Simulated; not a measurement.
# SnSe2 (CdCl2 (3R octahedral) bulk): from bands to localised orbitals, part 3 of 4

Where do the localised orbitals of SnSe2 (CdCl2 (3R octahedral) bulk) sit, how far are they spread, and how do the settings change that? The runs, in order: PBE, anion s p, 6×6×6; PBE, anion s p, 4×4×4; PBE, anion s p, 8×8×8; PBE, anion p, 6×6×6; PBE, all s p, disentangled, 6×6×6; PBE, cation s and anion p, disentangled, 6×6×6; r2SCAN, anion s p, 6×6×6; r2SCAN, cation s and anion p, disentangled, 6×6×6; r2SCAN, anion p, 6×6×6; HSE06, anion s p, 6×6×6; HSE06, anion p, 6×6×6 (level, trial orbitals, Wannier mesh).

Plane waves, PAW; no spin-orbit coupling unless a run is so named. The steps go on from the part before.

## (7) PBE, cation s and anion p, disentangled, 6×6×6

Contents of input.yaml:

```yaml
crystal:
  lattice:
    - [1.9122916108, 1.1040620762, 6.3350940812]
    - [-1.9122916108, 1.1040620762, 6.3350940812]
    - [0.0, -2.2081241525, 6.3350940812]
  atoms:
    - { symbol: Sn, position: [0.0, 0.0, 0.0] }
    - { symbol: Se, position: [0.2505568944, 0.2505568944, 0.2505568944] }
    - { symbol: Se, position: [0.7494431056, 0.7494431056, 0.7494431056] }
kpoints:
  mp_grid: { grid: [6, 6, 6] }
  band_path:
    path:
      - [[0.0, 0.0, 0.0], [0.5, 0.5, 0.5], [0.8130849857174, 0.1869150142826, 0.5]]
      - [[0.5, -0.1869150142826, 0.1869150142826], [0.5, -1.001959326844e-16, -1.001959326844e-16], [0.0, 0.0, 0.0], [0.3434575071413, -0.3434575071413, 1.919249945637e-17]]
      - [[0.6565424928587, -1.297128724473e-16, 0.3434575071413], [0.5, -7.374311373209e-17, 0.5], [0.0, 0.0, 0.0]]
    npoints: 10
hamiltonian:
  xc: pbe
scf:
  occupations: { method: fixed }
  n_extra_bands: 7
output:
  forces: false
  stress: false
  eigenvalues: true
  wannier:
    kmesh: [6, 6, 6]
    projections: [{ species: Sn, l: s, shell: 5 }, { species: Se, l: p, shell: 4 }]
    minimise: true
    write_hr: true
    conv_tol: 1.0e-08
    max_iter: 3000
    disentanglement: { window: [-2.42, 19.89], frozen_window: [0.58, 8.69] }
```

On the command line:

```sh
dft run input.yaml --threads 4 --pin off --max-ram 3686MiB --backend cpu --events-out ev --progress --plain --runs-dir out
```

What it wrote:

```text
Warning: RAYON_NUM_THREADS=4 ignored (pool sized by the plan → 4); use --threads N
basis.fft_grid_basis auto: the FFT boxes are laid along the combinations [[1, 0, -1], [0, 1, -1], [0, 0, 1]] of the cell's own vectors, 3.825, 3.825 and 6.709 Å long. The dense box has 27×27×45 points. Along the cell's own vectors, as sized, it would have 45×45×45, 2.78 times as many. Of the 12 symmetry operations that the crystal satisfies within crystal.symmetry.tolerance (time reversal apart; of a slab, those that keep its plane) the dense box along the cell's own vectors carries 12, and the one as laid loses 8 of those. basis.fft_grid_basis: typed keeps the cell's own vectors: state it where this run's energies or levels are differenced outside the engine with another run's, or held beside a run that keeps those vectors.
scf.n_extra_bands = 7 over 23 filled bands (N_el = 46.0): the run solves 30 bands
Engine: dft, aarch64-unknown-linux-gnu
Pseudopotentials: kind: paw
Pseudopotential: Sn, paw, valence charge 14, recommended cutoff 420 eV (normal), Sn.paw
Pseudopotential: Se, paw, valence charge 16, recommended cutoff 420 eV (normal), Se.paw
Functional definition: PBE
  parameter kappa = 0.804
  parameter beta = 0.06672455060314922
  exchange = pbe_x(kappa = kappa, mu = beta*pi^2/3)
  correlation = pbe_c(beta = beta)
Crystal: 3 atoms, lattice volume = 80.251 Å³
Basis set: ecut = 420 eV, 1545 PW (Γ), FFT grids on a1−a3, a2−a3, a3
Bands: 30, of which v1, the nominal top of the filled ones, is band 23 counted from 1 (22 counted from 0)
Symmetry: 12 space group operations
Space group: R-3m (ITA 166), of the structure as read, at distance tolerance 4.3e-5 Å
k-points: 32 of 216
Non-local potential: Sn, projectors of the file, l = 0: 2, l = 1: 2, l = 2: 2, l = 3: 2
Non-local potential: Se, projectors of the file, l = 0: 2, l = 1: 2, l = 2: 3, l = 3: 1
PAW form: soft (Blöchl's): semilocal exchange-correlation on the pseudo side does not see the compensation charge
PAW one-centre angular grid: Sn, 590 points (default); XC on 64 Gauss nodes
PAW one-centre angular grid: Se, 590 points (default); XC on 64 Gauss nodes
Initial density: superposition of atomic densities (neutral atoms: chi_scale 0, normalization atom), corrected by the library's trained network
Initial wavefunctions: pseudopotential atomic-orbital guess
Functional: x = pbe(κ = 0.804, μ = 0.2195149727645171), c = pbe(β = 0.06672455060314922)
SCF iter   1: F=—  HF=-16963.325314 eV  |F-HF|=—  |Δ(HF+E_count)|=         —  Δρ=1.46e-3  dr2=1.69e-3  ethr=1.77e-3  ⟨swp⟩=5.0  Hψ=3465  notcnv=0  defer=156
preconditioner: auto → Resta (q_TF=auto, 2.487 Å⁻¹)  ε∞=2.5  [insulator: Δε(μ)=0.321 eV  Ē_g=17.297 eV  n_scr=22 (ndim 8)  ℏωp=21.1 eV  f_vac=0.094  ε∞_Penn≈2.5]
SCF iter   2: F=—  HF=-16963.324448 eV  |F-HF|=—  |Δ(HF+E_count)|=   8.66e-4  Δρ=6.97e-4  dr2=3.38e-4  ethr=3.67e-6  ⟨swp⟩=2.1  Hψ=2017  notcnv=0  defer=160
SCF iter   3: F=—  HF=-16963.324521 eV  |F-HF|=—  |Δ(HF+E_count)|=   7.32e-5  Δρ=3.40e-4  dr2=6.36e-5  ethr=7.34e-7  ⟨swp⟩=2.2  Hψ=1668  notcnv=0  defer=160
SCF iter   4: F=—  HF=-16963.324555 eV  |F-HF|=—  |Δ(HF+E_count)|=   3.37e-5  Δρ=8.55e-5  dr2=5.99e-6  ethr=1.38e-7  ⟨swp⟩=2.0  Hψ=1076  notcnv=0  defer=90
SCF iter   5: F=—  HF=-16963.324558 eV  |F-HF|=—  |Δ(HF+E_count)|=   3.44e-6  Δρ=1.79e-5  dr2=5.52e-7  ethr=1.30e-8  ⟨swp⟩=2.0  Hψ=1136  notcnv=0  defer=91
SCF iter   6: F=-16963.324558 eV  HF=-16963.324558 eV  |F-HF|=1.13e-7  |Δ(HF+E_count)|=   4.13e-7  Δρ=8.03e-6  dr2=6.73e-8  ethr=2.17e-10  ⟨swp⟩=9.1  Hψ=4925  notcnv=0
SCF 1 converged in 6 iterations: F = -16963.324558 eV  dr2 = 6.73e-8
NSCF: frozen V_eff on 73 k-points
NSCF: frozen V_eff on 35 k-points
the Wannier pass solved 35 of the 216 points of its mesh, and has the states at the others by symmetry: states obtained by the crystal's operations at points that were solved too leave a residual of 3.92e-13 eV (read by the count's bands and the next), within 8.33e-6 eV
NSCF: frozen V_eff on 35 k-points
the Wannier pass solved 35 of the 216 points of its mesh, and has the states at the others by symmetry: states obtained by the crystal's operations at points that were solved too leave a residual of 3.46e-13 eV (read by the count's bands and the next), within 8.33e-6 eV
NSCF: frozen V_eff on 35 k-points
the Wannier pass solved 35 of the 216 points of its mesh, and has the states at the others by symmetry: states obtained by the crystal's operations at points that were solved too leave a residual of 5.48e-13 eV (read by the count's bands and the next), within 8.33e-6 eV
SCF converged after 6 iterations
Free energy (F): -16963.324558 eV
Harris-Foulkes:  -16963.324558 eV  (|F-HF|=1.13e-7)
Internal energy: -16963.324558 eV  (E = F + TS)
E sigma→0 (E₀):  -16963.324558 eV
Fermi energy:    7.578825 eV
--- Per-component energies (eV) ---
  E_band       = -880.374762
  E_kinetic    = 425.078476
  E_local      = -6238.724798  (includes V_loc(G=0)·N_el)
  E_nonlocal   = -1222.449507
  E_hartree    = 3186.004398
  E_xc         = -589.783005
  E_vxc        = -291.268014  (∫ρ·V_xc dr)
  E_paw        = -7963.853849  (= ΣΔE_a)
  E_vpaw       = 74.981129  (= ΣTr[D̂ρ^β])
  E_aug_tail   = -0.001212  (compensation charges beyond the density's cutoff)
  E_ewald      = -4559.595061
  E_smearing   = -0.000000  (= −TS)
  E_closure    = 0.000000  (closes the sum)
  Σ components = -16963.324558   (vs F -16963.324558, Δ=0.00e0)
--- Band table (eV; the first three rows and the last of 32) ---
  k-point 0: bands = ["-39.1924", "-39.1924", "-39.1924", "-39.1924", "-39.1625", "-39.1625", "-39.1620", "-39.1620", "-39.1509", "-39.1507", "-13.6688", "-13.6688", "-13.6341", "-13.6219", "-13.6219", "-6.1849", "-4.5979", "1.5173", "7.0216", "7.0216", "7.2932", "7.2932", "7.3354", "8.5836", "10.5972", "12.0584", "12.0584", "15.6031", "16.1123", "16.1123"]
  k-point 1: bands = ["-39.1924", "-39.1924", "-39.1923", "-39.1923", "-39.1625", "-39.1625", "-39.1621", "-39.1621", "-39.1508", "-39.1507", "-13.6802", "-13.6598", "-13.6300", "-13.6249", "-13.6206", "-5.9155", "-4.4381", "1.5552", "5.1201", "6.0230", "6.3399", "7.2641", "7.3452", "9.7532", "11.3425", "12.4183", "12.6929", "14.8870", "16.3997", "16.6707"]
  k-point 2: bands = ["-39.1924", "-39.1924", "-39.1920", "-39.1920", "-39.1625", "-39.1624", "-39.1623", "-39.1622", "-39.1506", "-39.1505", "-13.7069", "-13.6493", "-13.6400", "-13.6103", "-13.6087", "-5.1964", "-4.1575", "1.0871", "3.6650", "4.8110", "5.5590", "6.7503", "7.0925", "9.0878", "11.8193", "13.4909", "13.5246", "14.2692", "16.1867", "17.2592"]
  k-point 31: bands = ["-39.1924", "-39.1924", "-39.1924", "-39.1924", "-39.1623", "-39.1623", "-39.1622", "-39.1622", "-39.1508", "-39.1508", "-13.6688", "-13.6688", "-13.6340", "-13.6219", "-13.6219", "-6.0371", "-4.8773", "2.2495", "5.5672", "6.8943", "6.8943", "7.4215", "7.4215", "9.9797", "10.5958", "12.1346", "12.1346", "15.5353", "16.4295", "16.4295"]
Wannier search: line search 1 of at most 3000: gauge-dependent spread (as the search counts it) 0.6158521 Å², largest recent change 3.9e-1 Å² and fall left 1.7e-4 Å² against conv_tol 1.0e-8 Å², 0 stops escaped
```

Run time: 10 s. Hardware: 4 threads of Arm Neoverse V2, shared host; peak memory 0.59 GiB.

wannier.win, as written (k points left out):

```
! dft wannier90 interface
! projections by site (counted from 0) and shell: 0 5S, 1 4P, 2 4P
! states of the run's bands (counted from 1): 1-37
num_bands = 37
num_wann  = 7
num_iter  = 2000
conv_tol = 1e-8
conv_window = 5
dis_win_min = -2.42
dis_win_max = 19.89
dis_froz_min = 0.58
dis_froz_max = 8.69
dis_num_iter = 10000
guiding_centres = true
write_hr = true

begin unit_cell_cart
Ang
  1.912291610773058  1.1040620762322215  6.335094081202905
  -1.912291610773058  1.1040620762322215  6.335094081202905
  0.0  -2.208124152514443  6.335094081194191
end unit_cell_cart

begin atoms_frac
Sn  0.0  0.0  0.0
Se  0.2505568944  0.2505568944  0.2505568944
Se  0.7494431056  0.7494431056  0.7494431056
end atoms_frac

mp_grid = 6 6 6
```

The windows are typed on the program's own energy scale, on which the last band filled by count tops at 7.58 eV.

The head of wannier.spreads.toml:

```toml
omega_i_ang2 = 17.273658814586653
omega_d_ang2 = 0.010036755966261867
omega_od_ang2 = 0.5594750203432328
omega_total_ang2 = 17.843170590896147
least_projectability = 0.41472445893949167
b_vectors_match_mmn = true
n_iter = 24
converged = true
rejected_fitted_steps = 0
dis_converged = true
dis_n_iter = 148
dis_n_moved = 0
dis_level_miss = 0.0064527550964018285
```

The functions (centres in Å, on-site energies from the top of the filled bands):

```csv
n,x,y,z,spread (Å²),on-site (eV),nearest atoms,distance (Å)
1,0.000,0.000,0.000,2.936,-2.145,Sn1,0.00
2,0.111,0.064,4.947,2.485,-2.080,Se2,0.23
3,-0.111,0.064,4.947,2.485,-2.080,Se2,0.23
4,0.000,-0.129,4.947,2.485,-2.080,Se2,0.23
5,0.111,-0.064,14.059,2.485,-2.080,Se3,0.23
6,-0.111,-0.064,14.059,2.485,-2.080,Se3,0.23
7,0.000,0.129,14.059,2.485,-2.080,Se3,0.23
```

The largest hoppings ⟨m, 0|H|n, R⟩, one of each Hermitian pair (signs follow the phases of the functions):

```csv
m,n,R,distance (Å),t (eV)
4,1,0 0 1,2.50,1.669
6,1,0 1 1,2.50,1.669
3,1,0 1 0,2.50,1.669
5,1,1 0 1,2.50,1.669
7,1,1 1 0,2.50,-1.669
2,1,1 0 0,2.50,-1.669
7,4,1 1 -1,5.00,-0.531
5,3,1 -1 1,5.00,0.531
```

Interpolated bands at the corners of the path, eV from the top of the filled bands:

```csv
point,e1,e2,e3,e4,e5,e6,e7
Γ,-6.06,-0.56,-0.56,-0.29,-0.29,-0.24,1.00
T,-5.33,-2.01,-0.68,-0.68,-0.16,-0.16,2.63
H_2,-7.27,-4.06,-3.71,-3.22,-1.01,-0.89,1.91
H_0,-7.27,-4.06,-3.71,-3.22,-1.01,-0.89,1.91
L,-7.07,-4.43,-2.63,-2.32,-1.42,-0.63,1.12
Γ,-6.06,-0.56,-0.56,-0.29,-0.29,-0.24,1.00
S_0,-7.27,-3.91,-3.87,-3.26,-1.05,-0.90,1.98
S_2,-7.27,-3.91,-3.87,-3.26,-1.05,-0.90,1.98
F,-7.21,-4.72,-2.46,-2.22,-0.30,-0.24,0.31
Γ,-6.06,-0.56,-0.56,-0.29,-0.29,-0.24,1.00
```

Along the path each interpolated band stays within 0.00, 0.03, 0.03, 0.03, 0.03, 0.02, 0.26 eV of the nearest computed level, from the lowest band up; bands outside the frozen window needn't match, and between the mesh's points a coarse mesh lets the others stray too.

## (8) r2SCAN, anion s p, 6×6×6

Changes to input.yaml since step 7:

```diff
@@ -18,6 +18,6 @@
 hamiltonian:
-  xc: pbe
+  xc: r2scan
 scf:
   occupations: { method: fixed }
-  n_extra_bands: 7
+  n_extra_bands: 6
 output:
@@ -28,3 +28,3 @@
     kmesh: [6, 6, 6]
-    projections: [{ species: Sn, l: s, shell: 5 }, { species: Se, l: p, shell: 4 }]
+    projections: [{ species: Se, l: s, shell: 4 }, { species: Se, l: p, shell: 4 }]
     minimise: true
@@ -33,2 +33 @@
     max_iter: 3000
-    disentanglement: { window: [-2.42, 19.89], frozen_window: [0.58, 8.69] }
```

On the command line:

```sh
dft run input.yaml --threads 4 --pin off --max-ram 3686MiB --backend cpu --events-out ev --progress --plain --runs-dir out
```

What it wrote, shortened:

```text
Warning: RAYON_NUM_THREADS=4 ignored (pool sized by the plan → 4); use --threads N
[...]
scf.n_extra_bands = 6 over 23 filled bands (N_el = 46.0): the run solves 29 bands
[...]
[... 1 set-up line as earlier in the session ...]
Pseudopotential: Sn, paw, valence charge 14, recommended cutoff 500 eV (meta_gga), Sn.paw
Pseudopotential: Se, paw, valence charge 16, recommended cutoff 500 eV (meta_gga), Se.paw
Functional definition: r2SCAN
[...]
Crystal: 3 atoms, lattice volume = 80.251 Å³
[...]
SCF converged after 6 iterations
Free energy (F): -16996.142239 eV
[...]
E sigma→0 (E₀):  -16996.142239 eV
Fermi energy:    7.278737 eV
[...]
--- Band table (eV; the first three rows and the last of 32) ---
[...]
Wannier search: line search 1 of at most 3000: gauge-dependent spread (as the search counts it) 4.6412620 Å², largest recent change 1.1e0 Å² and fall left 6.6e-2 Å² against conv_tol 1.0e-8 Å², 0 stops escaped
```

Wall time 6.1 s (4 threads of Arm Neoverse V2, shared host); peak memory 0.61 GiB.

wannier.win names the bands that the functions span: 16-23 (counted from 1; 23 are filled).

The head of wannier.spreads.toml:

```toml
omega_i_ang2 = 13.293401479794738
omega_d_ang2 = 0.01805820021429235
omega_od_ang2 = 1.5373014781320626
omega_total_ang2 = 14.848761158141093
least_projectability = 0.5932060336228904
b_vectors_match_mmn = true
n_iter = 28
converged = true
rejected_fitted_steps = 1
```

The functions (centres in Å, on-site energies from the top of the filled bands):

```csv
n,x,y,z,spread (Å²),on-site (eV),nearest atoms,distance (Å)
1,0.000,0.000,4.351,1.697,-5.798,Se2,0.41
2,0.000,0.000,14.654,1.697,-5.798,Se3,0.41
3,-0.634,0.366,5.253,1.909,-5.059,Se2,0.88
4,0.634,0.366,5.253,1.909,-5.059,Se2,0.88
5,0.000,-0.732,5.253,1.909,-5.059,Se2,0.88
6,0.634,-0.366,13.752,1.909,-5.059,Se3,0.88
7,-0.634,-0.366,13.752,1.909,-5.059,Se3,0.88
8,0.000,0.732,13.752,1.909,-5.059,Se3,0.88
```

Along the path each interpolated band stays within 0.01, 0.00, 0.02, 0.08, 0.05, 0.05, 0.04, 0.02 eV of the nearest computed level, from the lowest band up.

## (9) r2SCAN, cation s and anion p, disentangled, 6×6×6

Changes to input.yaml since step 8:

```diff
@@ -21,3 +21,3 @@
   occupations: { method: fixed }
-  n_extra_bands: 6
+  n_extra_bands: 7
 output:
@@ -28,3 +28,3 @@
     kmesh: [6, 6, 6]
-    projections: [{ species: Se, l: s, shell: 4 }, { species: Se, l: p, shell: 4 }]
+    projections: [{ species: Sn, l: s, shell: 5 }, { species: Se, l: p, shell: 4 }]
     minimise: true
@@ -33 +33,2 @@
     max_iter: 3000
+    disentanglement: { window: [-2.72, 19.86], frozen_window: [0.28, 8.66] }
```

On the command line:

```sh
dft run input.yaml --threads 4 --pin off --max-ram 3686MiB --backend cpu --events-out ev --progress --plain --runs-dir out
```

What it wrote, shortened:

```text
Warning: RAYON_NUM_THREADS=4 ignored (pool sized by the plan → 4); use --threads N
[...]
scf.n_extra_bands = 7 over 23 filled bands (N_el = 46.0): the run solves 30 bands
[...]
[... 4 set-up lines as earlier in the session ...]
[...]
Crystal: 3 atoms, lattice volume = 80.251 Å³
[...]
SCF converged after 6 iterations
Free energy (F): -16996.142239 eV
[...]
E sigma→0 (E₀):  -16996.142239 eV
Fermi energy:    7.278726 eV
[...]
--- Band table (eV; the first three rows and the last of 32) ---
[...]
Wannier search: line search 1 of at most 3000: gauge-dependent spread (as the search counts it) 0.5724178 Å², largest recent change 3.7e-1 Å² and fall left 1.5e-4 Å² against conv_tol 1.0e-8 Å², 0 stops escaped
```

It took 16 s on 4 threads of Arm Neoverse V2, shared host; peak memory 0.79 GiB.

The windows are typed on the program's own energy scale, on which the last band filled by count tops at 7.28 eV.

The head of wannier.spreads.toml:

```toml
omega_i_ang2 = 16.927056158690718
omega_d_ang2 = 0.009215446264880679
omega_od_ang2 = 0.5273483698817221
omega_total_ang2 = 17.46361997483732
least_projectability = 0.4159967856716054
b_vectors_match_mmn = true
n_iter = 25
converged = true
rejected_fitted_steps = 0
dis_converged = true
dis_n_iter = 151
dis_n_moved = 0
dis_level_miss = 0.00646151042968186
```

The functions (centres in Å, on-site energies from the top of the filled bands):

```csv
n,x,y,z,spread (Å²),on-site (eV),nearest atoms,distance (Å)
1,0.000,0.000,0.000,2.935,-1.857,Sn1,0.00
2,0.105,0.061,4.940,2.421,-2.114,Se2,0.22
3,-0.105,0.061,4.940,2.421,-2.114,Se2,0.22
4,0.000,-0.122,4.940,2.421,-2.114,Se2,0.22
5,0.105,-0.061,14.065,2.421,-2.114,Se3,0.22
6,-0.105,-0.061,14.065,2.421,-2.114,Se3,0.22
7,0.000,0.122,14.065,2.421,-2.114,Se3,0.22
```

Along the path each interpolated band stays within 0.00, 0.03, 0.03, 0.03, 0.03, 0.02, 0.27 eV of the nearest computed level, from the lowest band up; bands outside the frozen window needn't match, and between the mesh's points a coarse mesh lets the others stray too.

## (10) r2SCAN, anion p, 6×6×6

Changes to input.yaml since step 9:

```diff
@@ -21,3 +21,3 @@
   occupations: { method: fixed }
-  n_extra_bands: 7
+  n_extra_bands: 6
 output:
@@ -28,3 +28,3 @@
     kmesh: [6, 6, 6]
-    projections: [{ species: Sn, l: s, shell: 5 }, { species: Se, l: p, shell: 4 }]
+    projections: [{ species: Se, l: p, shell: 4 }]
     minimise: true
@@ -33,2 +33 @@
     max_iter: 3000
-    disentanglement: { window: [-2.72, 19.86], frozen_window: [0.28, 8.66] }
```

On the command line:

```sh
dft run input.yaml --threads 4 --pin off --max-ram 3686MiB --backend cpu --events-out ev --progress --plain --runs-dir out
```

What it wrote, shortened:

```text
Warning: RAYON_NUM_THREADS=4 ignored (pool sized by the plan → 4); use --threads N
[...]
scf.n_extra_bands = 6 over 23 filled bands (N_el = 46.0): the run solves 29 bands
[...]
[... 4 set-up lines as earlier in the session ...]
[...]
Crystal: 3 atoms, lattice volume = 80.251 Å³
[...]
SCF converged after 6 iterations
Free energy (F): -16996.142239 eV
[...]
E sigma→0 (E₀):  -16996.142239 eV
Fermi energy:    7.278737 eV
[...]
--- Band table (eV; the first three rows and the last of 32) ---
[...]
Wannier search: line search 1 of at most 3000: gauge-dependent spread (as the search counts it) 0.8443069 Å², largest recent change 2.5e-1 Å² and fall left 6.0e-4 Å² against conv_tol 1.0e-8 Å², 0 stops escaped
```

Wall time 6 s (4 threads of Arm Neoverse V2, shared host); peak memory 0.61 GiB.

wannier.win names the bands that the functions span: 18-23 (counted from 1; 23 are filled).

The head of wannier.spreads.toml:

```toml
omega_i_ang2 = 15.784170959608815
omega_d_ang2 = 0.01670562773244951
omega_od_ang2 = 0.5623030310270468
omega_total_ang2 = 16.36317961836831
least_projectability = 0.47696476216175376
b_vectors_match_mmn = true
n_iter = 25
converged = true
rejected_fitted_steps = 0
```

The functions (centres in Å, on-site energies from the top of the filled bands):

```csv
n,x,y,z,spread (Å²),on-site (eV),nearest atoms,distance (Å)
1,0.280,0.161,5.064,2.727,-2.772,Se2,0.44
2,-0.280,0.161,5.064,2.727,-2.772,Se2,0.44
3,0.000,-0.323,5.064,2.727,-2.772,Se2,0.44
4,-0.280,-0.161,13.942,2.727,-2.772,Se3,0.44
5,0.280,-0.161,13.942,2.727,-2.772,Se3,0.44
6,0.000,0.323,13.942,2.727,-2.772,Se3,0.44
```

Along the path each interpolated band stays within 0.01, 0.09, 0.05, 0.04, 0.04, 0.02 eV of the nearest computed level, from the lowest band up.

(Continued in part 4 of 4.)
